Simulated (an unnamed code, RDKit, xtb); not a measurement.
# C3H8S2Si2: which of the isomers drawn lies lowest?

Which of a sample of isomers of C3H8S2Si2 is the most stable in the gas at 298.15 K, and what are its properties? The sample is small against all isomers, and the most stable one of this formula need not be in it.

The funnel: GFN2-xTB relaxations, single points with a density functional, relaxations at B3LYP/def2-SVP, harmonic vibrations (at GFN2-xTB), and a last energy at a higher level. All values are calculated.

## Step 1: Possible bonding patterns

Isomers were taken from a list of plausible structures; this is a sample, not all of them. That gives 5 candidates.

Candidates are built by distance geometry, with a force field where one applies, in up to four conformers (letters a to d).

## Step 2: First filter: tight binding

All 14 starts are relaxed the same way. One of them, c344a (taken from a list of plausible isomers, embedded by distance geometry and MMFF94), in full:

start.xyz reads:

```xyz
15
c344a
C     -2.373310    -0.164028     1.371600
C     -1.277104    -0.218598     0.609081
C     -2.537556     0.748683    -1.960570
S      0.286094    -0.294700     1.491028
S      0.672295     0.405478    -1.869853
Si     1.656950    -0.557746    -0.161413
Si    -1.246342    -0.282628    -1.200267
H     -3.364530    -0.104001     0.923767
H     -2.354801    -0.101985     2.458678
H      2.932164     0.125369     0.069495
H      1.797596    -1.969312    -0.470177
H     -1.376767    -1.732972    -1.670248
H     -2.452084     0.711647    -3.039743
H     -2.413265     1.775300    -1.727245
H     -3.578687     0.445110    -1.729279
```

Command:

```
$ xtb start.xyz --gfn 2 --opt
```

Log (excerpt; [...] marks lines left out):

```text
* xtb version 6.7.1
[...]
          :  # basis functions                  60          :
[...]
          :  # electrons                        40          :
[...]
          :  Hamiltonian                  GFN2-xTB          :
[...]
          :  net charge                          0          :
          :  unpaired electrons                  0          :
[...]
   *** convergence criteria satisfied after 16 iterations ***
[...]
   *** GEOMETRY OPTIMIZATION CONVERGED AFTER 17 ITERATIONS ***
[...]
   *** convergence criteria satisfied after 3 iterations ***
[...]
         ::                     SUMMARY                     ::
         :::::::::::::::::::::::::::::::::::::::::::::::::::::
         :: total energy             -20.493814941961 Eh    ::
         :: gradient norm              0.000509917080 Eh/a0 ::
         :: HOMO-LUMO gap              3.356839487107 eV    ::
         ::.................................................::
         :: SCC energy               -20.721630912751 Eh    ::
         :: -> isotropic ES            0.045744119875 Eh    ::
         :: -> anisotropic ES          0.002178180060 Eh    ::
         :: -> anisotropic XC          0.005044846481 Eh    ::
         :: -> dispersion             -0.015450771168 Eh    ::
         :: repulsion energy           0.227815970791 Eh    ::
         :: add. restraining           0.000000000000 Eh    ::
         :: total charge               0.000000000000 e     ::
         :::::::::::::::::::::::::::::::::::::::::::::::::::::
[...]
        20        2.0000           -0.3729880             -10.1495 (HOMO)
        21                         -0.2496264              -6.7927 (LUMO)
[...]
     #   Z          covCN         q      C6AA      α(0)
     1   6          2.923    -0.090    30.263     9.021
     2   6          2.829    -0.055    29.365     8.880
     3   6          3.652    -0.199    24.789     7.150
     4  16          1.969    -0.314   154.719    20.935
     5  16          1.751    -0.444   160.816    21.345
     6  14          3.626     0.519    97.289    18.925
     7  14          3.642     0.521    97.074    18.894
     8   1          0.926     0.036     2.496     2.471
     9   1          0.926     0.055     2.256     2.349
    10   1          0.922    -0.053     4.172     3.194
    11   1          0.921    -0.059     4.309     3.247
    12   1          0.918    -0.055     4.207     3.208
    13   1          0.925     0.048     2.346     2.395
    14   1          0.925     0.057     2.231     2.336
[...]
     #   Z sym  total        # sym  WBO       # sym  WBO       # sym  WBO
 ---------------------------------------------------------------------------
     1   6      3.991 --     2      1.901     8      0.973     9      0.971
     2   6      3.934 --     1      1.901     4      1.051     7      0.858
     3   6      3.987 --    15      0.992    13      0.987    14      0.977
                             7      0.907
     4  16      2.246 --     2      1.051     6      0.950
     5  16      2.147 --     6      0.989     7      0.901
     6  14      3.761 --     5      0.989     4      0.950    10      0.876
                            11      0.875
     7  14      3.637 --     3      0.907     5      0.901    12      0.871
                             2      0.858
     8   1      0.998 --     1      0.973
     9   1      0.997 --     1      0.971
    10   1      0.997 --     6      0.876
[...]
molecular dipole:
                 x           y           z       tot (Debye)
 q only:       -0.391      -0.130      -0.220
   full:       -0.619      -0.049      -0.068       1.588
molecular quadrupole (traceless):
[...]
          | TOTAL ENERGY              -20.493814941961 Eh   |
          | GRADIENT NORM               0.000509917080 Eh/α |
          | HOMO-LUMO GAP               3.356839487107 eV   |
           -------------------------------------------------
[...]
```

## Step 3: The minima found

14 of the 14 relaxations converged. 14 distinct structures remain:

```csv
label,start,SMILES after,spin,energy (kcal/mol)
c390a,drawn,C=C1C[SiH2]S[SiH2]S1,singlet,0.0
c344a,drawn,C=C1S[SiH2]S[Si@@H]1C,singlet,7.2
c344b,drawn,C=C1S[SiH2]S[Si@@H]1C,singlet,7.6
c784c,drawn,C=CS[Si@@H]1C[SiH2]S1,singlet,21.4
c404d,drawn,C[SiH2]S[Si@@H]1C=CS1,singlet,21.4
c784a,drawn,C=CS[Si@@H]1C[SiH2]S1,singlet,21.4
c784b,drawn,C=CS[Si@@H]1C[SiH2]S1,singlet,21.8
c404b,drawn,C[SiH2]S[Si@@H]1C=CS1,singlet,22.3
c784d,drawn,C=CS[Si@@H]1C[SiH2]S1,singlet,22.6
c404a,drawn,C[SiH2]S[Si@@H]1C=CS1,singlet,22.9
c404c,drawn,C[SiH2]S[Si@@H]1C=CS1,singlet,24.1
c088a,drawn,[SiH3]S[SiH2]C#CCS,singlet,41.6
c088b,drawn,[SiH3]S[SiH2]C#CCS,singlet,42.0
c088c,drawn,[SiH3]S[SiH2]C#CCS,singlet,43.6
```

## Step 4: Screening with a density functional

A choice of the minima (the low ones first, few conformers of a pattern, up to a cap) and the lowest that fell apart get a single point at r2SCAN-D4/def2-SVP on the tight-binding geometry, and one at HF/STO-3G for comparison. The lowest singlets are also tried as triplets at the same geometry (label ending in t). Within 30 kcal/mol but not screened, among others: c784b, c784d, c404a, c404c. The first, c390a:

input.yaml reads:

```yaml
crystal:
  periodic: [false, false, false]
  atoms:
    - symbol: C
      position_ang: [-2.078834, -1.120902, -0.963755]
    - symbol: C
      position_ang: [-0.807801, -0.927086, -1.281572]
    - symbol: C
      position_ang: [0.182435, -0.234691, -0.407351]
    - symbol: S
      position_ang: [0.361771, 1.973288, -2.871746]
    - symbol: S
      position_ang: [-0.213094, -1.543863, -2.851406]
    - symbol: Si
      position_ang: [0.199604, 1.644195, -0.748626]
    - symbol: Si
      position_ang: [0.998375, 0.061482, -3.610026]
    - symbol: H
      position_ang: [-2.467110, -0.807189, -0.009165]
    - symbol: H
      position_ang: [-2.759602, -1.611957, -1.634890]
    - symbol: H
      position_ang: [1.176178, -0.659624, -0.556554]
    - symbol: H
      position_ang: [-0.088574, -0.396638, 0.635988]
    - symbol: H
      position_ang: [1.367304, 2.251019, -0.118584]
    - symbol: H
      position_ang: [-1.068429, 2.250775, -0.373246]
    - symbol: H
      position_ang: [2.381425, -0.154797, -3.206052]
    - symbol: H
      position_ang: [0.769205, 0.097048, -5.035715]
basis:
  gaussian: {orbitals: def2-SVP}
hamiltonian: {xc: {name: r2SCAN}, dispersion: d4}
scf: {lower_state_search: "off"}
```

Command:

```
$ dft run input.yaml --threads 4 --pin off --max-ram 7830MiB --events-out events.jsonl --progress --plain --runs-dir runs
```

Log (excerpt; [...] marks lines left out):

```text
Warning: RAYON_NUM_THREADS=4 ignored (pool sized by the plan → 4); use --threads N
Functional definition: r2SCAN
  name "r2SCAN"
[...]
1740 factors; their error is unknown
[...]
mean field -40650.20543287 eV, -1493.8674959591 hartree, gradient 4.7e-6 eV, S^2 0.000000; 0 other end points of the search recorded, 0 dependent functions left out
reference -40650.20544468 eV, -1493.8674963932 hartree; 43, 43 occupied and 111, 111 virtual orbitals, 1740 factors
Total energy: -40650.35526505 eV, -1493.8730021903 hartree
Checks for a lower state left out: stability, starts, cluster_reference, orbital_swaps, neighbouring_geometries, increment
```

Run time: 2.5 s. Hardware: 4 threads of Arm Neoverse V1, shared host; peak memory 0.23 GiB.

Relative energies in kcal/mol, each column from its lowest structure that stays in one piece:

```csv
label,SMILES,spin,GFN2-xTB,HF/STO-3G,r2SCAN-D4/def2-SVP
c344a,C=C1S[SiH2]S[Si@@H]1C,singlet,7.2,0.0,0.0
c344b,C=C1S[SiH2]S[Si@@H]1C,singlet,7.6,0.0,0.7
c390a,C=C1C[SiH2]S[SiH2]S1,singlet,0.0,12.6,10.2
c784a,C=CS[Si@@H]1C[SiH2]S1,singlet,21.4,23.0,12.0
c784c,C=CS[Si@@H]1C[SiH2]S1,singlet,21.4,23.1,12.2
c404d,C[SiH2]S[Si@@H]1C=CS1,singlet,21.4,29.3,16.3
c404b,C[SiH2]S[Si@@H]1C=CS1,singlet,22.3,30.6,19.0
c344at,C=C1S[SiH2]S[Si@@H]1C,triplet,–,–,81.4
c390at,C=C1C[SiH2]S[SiH2]S1,triplet,–,–,95.8
```

Measured from c344a, GFN2-xTB misplaces c390a by 17 kcal/mol against r2SCAN-D4/def2-SVP, so minima dropped on its energies alone could hide the lowest isomer.

## Step 5: Third filter: density-functional geometries

4 candidates are relaxed at B3LYP/def2-SVP (chosen among the lowest in one piece, one conformer a pattern). The first, c344a:

input.yaml reads:

```yaml
crystal:
  periodic: [false, false, false]
  atoms:
    - {symbol: C, position_ang: [-2.330009, -0.066079, 1.370937]}
    - {symbol: C, position_ang: [-1.280654, -0.370645, 0.615805]}
    - {symbol: C, position_ang: [-2.555793, 0.813872, -1.994204]}
    - {symbol: S, position_ang: [0.255214, -0.782544, 1.418537]}
    - {symbol: S, position_ang: [0.641122, -0.009132, -1.942493]}
    - {symbol: Si, position_ang: [1.693896, -0.550090, -0.163610]}
    - {symbol: Si, position_ang: [-1.368117, -0.465107, -1.274229]}
    - {symbol: H, position_ang: [-3.281630, 0.165650, 0.924093]}
    - {symbol: H, position_ang: [-2.276185, -0.042267, 2.446529]}
    - {symbol: H, position_ang: [2.578568, 0.547915, 0.175421]}
    - {symbol: H, position_ang: [2.347322, -1.832626, -0.354851]}
    - {symbol: H, position_ang: [-1.653900, -1.841067, -1.687374]}
    - {symbol: H, position_ang: [-2.436565, 0.874695, -3.070660]}
    - {symbol: H, position_ang: [-2.378313, 1.803216, -1.582875]}
    - {symbol: H, position_ang: [-3.584301, 0.539826, -1.786172]}
basis:
  gaussian:
    orbitals: def2-SVP
hamiltonian:
  xc: {name: B3LYP}
scf:
  lower_state_search: "off"
relax:
  f_tol: 0.006
```

Command:

```
$ dft run input.yaml --threads 4 --pin off --max-ram 7830MiB --events-out events.jsonl --progress --plain --runs-dir runs
```

Log (excerpt; [...] marks lines left out):

```text
Warning: RAYON_NUM_THREADS=4 ignored (pool sized by the plan → 4); use --threads N
[...]
Functional definition: B3LYP
  name "B3LYP"
[...]
1630 factors; integrals over basis functions are off by at most 4.9e-4 eV
[...]
mean field -40657.17247196 eV, -1494.1235299233 hartree, gradient 2.2e-6 eV, S^2 0.000000; 0 other end points of the search recorded, 0 dependent functions left out
[...]
reference -40657.17278211 eV, -1494.1235413211 hartree; 43, 43 occupied and 111, 111 virtual orbitals, 1630 factors
relax step   1: F+E_penalty+E_count = -40657.17247196 eV  Δ(F+E_penalty+E_count) = +0.000e0 eV  max|allowed force component| = 8.173e-1 eV/Å  Δτ_max = 0.0000 Å  (17 SCF iters, accepted)
[...]
relax step   6: F+E_penalty+E_count = -40657.30844612 eV  Δ(F+E_penalty+E_count) = +6.618e-3 eV  max|allowed force component| = 3.407e-1 eV/Å  Δτ_max = 0.1556 Å  (19 SCF iters, rejected (line search))
[...]
Atom 6 at    -1.392878    -0.493357    -1.304491 Å, force    -0.000137     0.002698    -0.001090 eV/Å
Atom 7 at    -3.176989     0.435676     0.961755 Å, force     0.000059    -0.001364     0.000219 eV/Å
Atom 8 at    -2.182100    -0.010077     2.474533 Å, force     0.000513     0.000766    -0.000159 eV/Å
Atom 9 at     2.334773     0.687236     0.352617 Å, force    -0.000335     0.000319     0.000040 eV/Å
Atom 10 at     2.664721    -1.620009    -0.286600 Å, force     0.000118    -0.000073     0.000018 eV/Å
Atom 11 at    -1.804698    -1.852985    -1.756983 Å, force    -0.000349     0.000344     0.000046 eV/Å
Atom 12 at    -2.539044     0.782756    -3.105912 Å, force    -0.001302    -0.002207     0.000494 eV/Å
Atom 13 at    -2.280620     1.810699    -1.669245 Å, force    -0.000074    -0.000675     0.002114 eV/Å
Atom 14 at    -3.596166     0.594734    -1.686929 Å, force    -0.000507     0.001096    -0.001483 eV/Å
Dipole moment:    -0.318809     0.183705     0.027591 e Å
Checks for a lower state left out: stability, starts, cluster_reference, orbital_swaps, neighbouring_geometries, increment
```

Wall time 57 s (4 threads of Arm Neoverse V1, shared host); peak memory 0.44 GiB.

Energy change by step (eV): 0.0000, -0.1197, -0.1272, -0.1358, -0.1426, -0.1360, -0.1480, -0.1506, -0.1520, -0.1529, -0.1531, -0.1536, -0.1543, -0.1546, -0.1547, -0.1547, -0.1548, -0.1548, -0.1548, -0.1548.

After the run. Bond lengths: C1–C2 1.343 Å, C2–S4 1.799 Å, S4–Si6 2.174 Å, S5–Si6 2.161 Å, C2–Si7 1.890 Å, C3–Si7 1.878 Å, S5–Si7 2.180 Å, C1–H8 1.095 Å, C1–H9 1.095 Å, Si6–H10 1.490 Å, Si6–H11 1.488 Å, Si7–H12 1.491 Å, C3–H13 1.102 Å, C3–H14 1.101 Å, C3–H15 1.103 Å. Some angles: C1–C2–S4 120.4°, C1–C2–Si7 124.2°, S4–C2–Si7 115.1°, C2–S4–Si6 98.7°, S4–Si6–S5 107.9°, Si6–S5–Si7 97.4°, C2–Si7–C3 113.2°, C2–Si7–S5 105.1°, C3–Si7–S5 109.8°, C2–C1–H8 120.8°.

## Step 6: After refinement

```csv
label,spin,r2SCAN-D4/def2-SVP (kcal/mol),"B3LYP/def2-SVP, relaxed (kcal/mol)",time
c344a,singlet,0.0,0.0,57 s
c390a,singlet,10.2,9.7,49 s
c784a,singlet,12.0,10.2,41 s
c404d,singlet,16.3,14.2,50 s
```

c344a: Bond lengths: C1–C2 1.343 Å, C2–S4 1.799 Å, S4–Si6 2.174 Å, S5–Si6 2.161 Å, C2–Si7 1.890 Å, C3–Si7 1.878 Å, S5–Si7 2.180 Å, C1–H8 1.095 Å, C1–H9 1.095 Å, Si6–H10 1.490 Å, Si6–H11 1.488 Å, Si7–H12 1.491 Å, C3–H13 1.102 Å, C3–H14 1.101 Å, C3–H15 1.103 Å. Some angles: C1–C2–S4 120.4°, C1–C2–Si7 124.2°, S4–C2–Si7 115.1°, C2–S4–Si6 98.7°, S4–Si6–S5 107.9°, Si6–S5–Si7 97.4°, C2–Si7–C3 113.2°, C2–Si7–S5 105.1°, C3–Si7–S5 109.8°, C2–C1–H8 120.8°.

c390a: Bond lengths: C1–C2 1.342 Å, C2–C3 1.507 Å, C2–S5 1.804 Å, C3–Si6 1.909 Å, S4–Si6 2.175 Å, S4–Si7 2.158 Å, S5–Si7 2.165 Å, C1–H8 1.094 Å, C1–H9 1.092 Å, C3–H10 1.104 Å, C3–H11 1.104 Å, Si6–H12 1.492 Å, Si6–H13 1.488 Å, Si7–H14 1.491 Å, Si7–H15 1.485 Å. Some angles: C1–C2–C3 123.7°, C1–C2–S5 117.6°, C3–C2–S5 118.7°, C2–C3–Si6 115.6°, C2–S5–Si7 103.7°, C3–Si6–S4 111.4°, Si6–S4–Si7 97.5°, S4–Si7–S5 112.0°, C2–C1–H8 120.4°, C2–C1–H9 121.9°.

c784a: Bond lengths: C1–C2 1.336 Å, C2–S4 1.785 Å, C3–Si6 1.892 Å, S4–Si6 2.164 Å, S5–Si6 2.182 Å, C3–Si7 1.902 Å, S5–Si7 2.186 Å, C1–H8 1.094 Å, C1–H9 1.094 Å, C2–H10 1.096 Å, Si6–H11 1.488 Å, C3–H12 1.101 Å, C3–H13 1.102 Å, Si7–H14 1.490 Å, Si7–H15 1.490 Å. Some angles: C1–C2–S4 123.1°, C2–S4–Si6 101.1°, C3–Si6–S4 109.2°, C3–Si6–S5 94.7°, S4–Si6–S5 114.3°, Si6–C3–Si7 92.7°, Si6–S5–Si7 77.9°, C3–Si7–S5 94.3°, C1–C2–H10 121.2°, S4–C2–H10 115.5°.

c404d: Bond lengths: C2–C3 1.350 Å, C3–S5 1.804 Å, C1–Si6 1.877 Å, S4–Si6 2.191 Å, C2–Si7 1.860 Å, S4–Si7 2.139 Å, S5–Si7 2.220 Å, C1–H8 1.103 Å, C1–H9 1.101 Å, C1–H10 1.101 Å, Si6–H11 1.490 Å, Si6–H12 1.489 Å, Si7–H13 1.486 Å, C2–H14 1.091 Å, C3–H15 1.097 Å. Some angles: C2–C3–S5 112.3°, C3–C2–Si7 95.5°, C3–S5–Si7 72.4°, C1–Si6–S4 111.9°, Si6–S4–Si7 103.4°, C2–Si7–S4 122.9°, C2–Si7–S5 79.8°, S4–Si7–S5 118.6°, C2–C3–H15 128.5°, S5–C3–H15 119.2°.

## Step 7: Vibrations and thermal terms

The lowest few in one piece go on as finalists (c404d drops out). In this search the thermal terms come from GFN2-xTB at its own nearest minimum. The first, c344a:

start.xyz reads:

```xyz
15
c344a
C     -2.258357     0.013412     1.382193
C     -1.288354    -0.457907     0.581849
C     -2.560271     0.800273    -2.004591
S      0.162260    -1.258901     1.282047
S      0.638925    -0.103005    -1.991964
Si     1.649455    -0.542929    -0.133425
Si    -1.392878    -0.493357    -1.304491
H     -3.176989     0.435676     0.961755
H     -2.182100    -0.010077     2.474533
H      2.334773     0.687236     0.352617
H      2.664721    -1.620009    -0.286600
H     -1.804698    -1.852985    -1.756983
H     -2.539044     0.782756    -3.105912
H     -2.280620     1.810699    -1.669245
H     -3.596166     0.594734    -1.686929
```

Command:

```
$ xtb start.xyz --gfn 2 --ohess tight
```

Log (excerpt; [...] marks lines left out):

```text
* xtb version 6.7.1
[...]
          :  # basis functions                  60          :
[...]
          :  # electrons                        40          :
[...]
          :  Hamiltonian                  GFN2-xTB          :
[...]
          :  net charge                          0          :
          :  unpaired electrons                  0          :
[...]
   *** convergence criteria satisfied after 16 iterations ***
[...]
   *** GEOMETRY OPTIMIZATION CONVERGED AFTER 16 ITERATIONS ***
[...]
   *** convergence criteria satisfied after 3 iterations ***
[...]
         ::                     SUMMARY                     ::
         :::::::::::::::::::::::::::::::::::::::::::::::::::::
         :: total energy             -20.493818640119 Eh    ::
         :: gradient norm              0.000377510103 Eh/a0 ::
         :: HOMO-LUMO gap              3.354982111472 eV    ::
         ::.................................................::
         :: SCC energy               -20.721731001161 Eh    ::
         :: -> isotropic ES            0.045761571367 Eh    ::
         :: -> anisotropic ES          0.002163226709 Eh    ::
         :: -> anisotropic XC          0.005036402956 Eh    ::
         :: -> dispersion             -0.015449437018 Eh    ::
         :: repulsion energy           0.227912361042 Eh    ::
         :: add. restraining           0.000000000000 Eh    ::
         :: total charge              -0.000000000000 e     ::
         :::::::::::::::::::::::::::::::::::::::::::::::::::::
[...]
        20        2.0000           -0.3730471             -10.1511 (HOMO)
        21                         -0.2497534              -6.7961 (LUMO)
[...]
molecular dipole:
                 x           y           z       tot (Debye)
 q only:       -0.391      -0.102      -0.215
   full:       -0.619      -0.014      -0.060       1.581
molecular quadrupole (traceless):
[...]
          | TOTAL ENERGY              -20.493818640159 Eh   |
          | TOTAL ENTHALPY            -20.384599821135 Eh   |
          | TOTAL FREE ENERGY         -20.432601800392 Eh   |
          | GRADIENT NORM               0.000377540150 Eh/α |
[...]
```

## Step 8: Thermal terms of the finalists

As xtb prints them, at 298.15 K, with its own treatment of low modes:

```csv
label,SMILES,spin,lowest mode (cm⁻¹),zero-point (kcal/mol),G − E (kcal/mol)
c344a,C=C1S[SiH2]S[Si@@H]1C,singlet,34,61.2,38.4
c390a,C=C1C[SiH2]S[SiH2]S1,singlet,29,60.6,38.4
c784a,C=CS[Si@@H]1C[SiH2]S1,singlet,26,60.9,37.8
```

## Step 9: The final energy

Single points at CCSD(T)/def2-SVP + MP2/def2-TZVPP - MP2/def2-SVP on the refined geometries decide the order.

c344a, CCSD(T)/def2-SVP:

input.yaml reads:

```yaml
crystal:
  periodic: [false, false, false]
  atoms:
    - {symbol: C, position_ang: [-2.258357, 0.013412, 1.382193]}
    - {symbol: C, position_ang: [-1.288354, -0.457907, 0.581849]}
    - {symbol: C, position_ang: [-2.560271, 0.800273, -2.004591]}
    - {symbol: S, position_ang: [0.162260, -1.258901, 1.282047]}
    - {symbol: S, position_ang: [0.638925, -0.103005, -1.991964]}
    - {symbol: Si, position_ang: [1.649455, -0.542929, -0.133425]}
    - {symbol: Si, position_ang: [-1.392878, -0.493357, -1.304491]}
    - {symbol: H, position_ang: [-3.176989, 0.435676, 0.961755]}
    - {symbol: H, position_ang: [-2.182100, -0.010077, 2.474533]}
    - {symbol: H, position_ang: [2.334773, 0.687236, 0.352617]}
    - {symbol: H, position_ang: [2.664721, -1.620009, -0.286600]}
    - {symbol: H, position_ang: [-1.804698, -1.852985, -1.756983]}
    - {symbol: H, position_ang: [-2.539044, 0.782756, -3.105912]}
    - {symbol: H, position_ang: [-2.280620, 1.810699, -1.669245]}
    - {symbol: H, position_ang: [-3.596166, 0.594734, -1.686929]}
basis:
  gaussian:
    orbitals: def2-SVP
correlation:
  method: ccsd_t
  frozen_orbitals: {C: 1, S: 5, Si: 5, H: 0}
```

Command:

```
$ dft run input.yaml --threads 4 --pin off --max-ram 7830MiB --events-out events.jsonl --progress --plain --runs-dir runs
```

Log (excerpt; [...] marks lines left out):

```text
Warning: RAYON_NUM_THREADS=4 ignored (pool sized by the plan → 4); use --threads N
Functional definition: HF
  name "HF"
[...]
1503 factors; integrals over basis functions are off by at most 1.3e-3 eV
[...]
mean field -40565.34144326 eV, -1490.7488018639 hartree, gradient 1.3e-6 eV, S^2 0.000000; 0 other end points of the search recorded, 0 dependent functions left out; unrestricted orbitals would lower it
23 core orbitals not correlated: weight in the atoms' cores, before any rotation towards them, 1.000 or more for the frozen orbitals, at most 0.000 for the correlated occupied ones
reference -40565.34144326 eV, -1490.7488018639 hartree; 20, 20 occupied and 111, 111 virtual orbitals, 1503 factors
second order -23.16914587 eV of doubles, -0.00000000 eV of singles
cycle   1  -24.50963014 eV  change    -1.3e0 eV  update   1.2e-1
[...]
cycle   9  -25.37802050 eV  change    8.8e-6 eV  update   3.8e-5
perturbative correction -0.93946032 eV, -0.0345245299 hartree
Total energy: -40591.65892408 eV, -1491.7159514453 hartree
```

It took 27 s on 4 threads of Arm Neoverse V1, shared host; peak memory 1.2 GiB.

(Continued in part 2 of 2.)
